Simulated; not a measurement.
A first try at a single point in a Gaussian basis of C2H7GeNO, SMILES [CH3][GeH]1[O][CH]1N, using the program through its Python package.

Run as a notebook:

In [1]:
```python
from pathlib import Path
import warnings

import dft as az
```

In [2]:
```python
warnings.simplefilter("ignore", az.DeckWarning)
```

In [3]:
```python
geometry = (
    az.Crystal.molecule()
    .atom("C", (-2.1228, 0.2844, -0.1023))
    .atom("Ge", (-0.3689, -0.0502, -0.7284))
    .atom("O", (0.7649, 0.9875, 0.2607))
    .atom("C", (1.0184, -0.2938, 0.6561))
    .atom("N", (2.2052, -0.8877, 0.1768))
    .atom("H", (-2.9014, -0.1276, -0.804))
    .atom("H", (-2.2804, -0.078, 0.9118))
    .atom("H", (-2.2957, 1.4435, -0.1045))
    .atom("H", (0.0015, 0.2328, -2.1689))
    .atom("H", (0.6238, -0.5065, 1.7257))
    .atom("H", (2.4746, -0.4485, -0.6955))
    .atom("H", (2.9577, -0.6111, 0.9065))
)
```

In [4]:
```python
base = (
    geometry.calculation()
    .basis(gaussian="def2-SVPD")
    .correlation("mp2")
    .stress()
    .orbitals()
)
outcome = base.run(threads=1, runs_dir="runs")
summary = outcome.report
```
```text
Traceback (most recent call last):
  File "<cell 4>", line 8, in <module>
    outcome = base.run(threads=1, runs_dir="runs")
  ...
dft.RefusalError: invalid value for `basis.gaussian`: such a run doesn't read output.stress; remove what it names
```

Find the fault and give the corrected session.

The fault: a molecule has no stress. The correction:

```diff
--- before
+++ after
@@
     .correlation("mp2")
-    .stress()
     .orbitals()
```

Notebook, run cell by cell (the value of a cell's last expression is shown):

(earlier cells as before)

In [4]:
```python
base = (
    geometry.calculation()
    .basis(gaussian="def2-SVPD")
    .correlation("mp2")
    .orbitals()
)
outcome = base.run(threads=1, runs_dir="runs")
summary = outcome.report
```

In [5]:
```python
{key: value for key, value in summary.items() if isinstance(value, (int, float)) and "ev" in key}
```
Out [5]:
```text
{'free_energy_ev': -62175.845940054045, 'reference_energy_ev': -62150.900435674244}
```

In [6]:
```python
for key in ("converged", "free_energy_ev", "reference_energy_ev", "n_frozen", "n_occupied", "n_virtual"):
    print(f"{key:22s} {summary[key]}")
```
```text
converged              True
free_energy_ev         -62175.845940054045
reference_energy_ev    -62150.900435674244
n_frozen               13
n_occupied             [20, 20]
n_virtual              [144, 144]
```

In [7]:
```python
parts = summary["correlation"]
for name in ("random_phase", "coupled_cluster", "perturbative"):
    if name in parts:
        print(f"{name:16s} {parts[name]['energy']['hartree']:12.7f} Ha")
if "second_order" in parts:
    pair = parts["second_order"]
    print(f"MP2 same spin {pair['same_spin']['hartree']:.7f} Ha, opposite spin {pair['opposite_spin']['hartree']:.7f} Ha")
```
```text
MP2 same spin -0.2446589 Ha, opposite spin -0.6720715 Ha
```

In [8]:
```python
field = summary["mean_field"]
print("<S^2> =", round(abs(field["state"]["spin_squared"]), 4), " all-electron relativity setting:", field["relativity"])
print("passes:", field["passes"])
if "symmetry" in field:
    print("occupied orbitals by irrep:", field["symmetry"]["occupied"])
```
```text
<S^2> = 0.0  all-electron relativity setting: none
passes: {'evaluations': 13, 'products': 47}
occupied orbitals by irrep: [{'A': 33}, {'A': 33}]
```

In [9]:
```python
lines = Path(summary["orbitals_path"]).read_text().splitlines()
field_of = lambda key: [line.split("=")[1].strip() for line in lines if line.startswith(key)]
orbitals = [(27.211386 * float(e), s, float(n)) for e, s, n in zip(field_of("Ene="), field_of("Spin="), field_of("Occup="))]
homo = max(e for e, _, n in orbitals if n > 0.5)
lumo = min(e for e, _, n in orbitals if n < 0.5)
print(f"HOMO {homo:.3f} eV, LUMO {lumo:.3f} eV, gap {lumo - homo:.3f} eV")
```
```text
HOMO -8.405 eV, LUMO 1.969 eV, gap 10.375 eV
```

Caveats:
- Total energies depend on the basis set; only differences at equal settings carry meaning.
- The geometry is a force-field or estimated start, not a minimum of this method, and the basis set is short of its limit.
- Levels such as HOMO and LUMO are orbital energies: in Hartree-Fock the gap is too wide and the LUMO hangs on the basis.
- S² is that of the Hartree-Fock reference.
- Hardware and time: 7.4 s on 1 thread of AMD EPYC 9B14 (Zen 4), with other jobs on the host, peak memory 0.53 GiB.
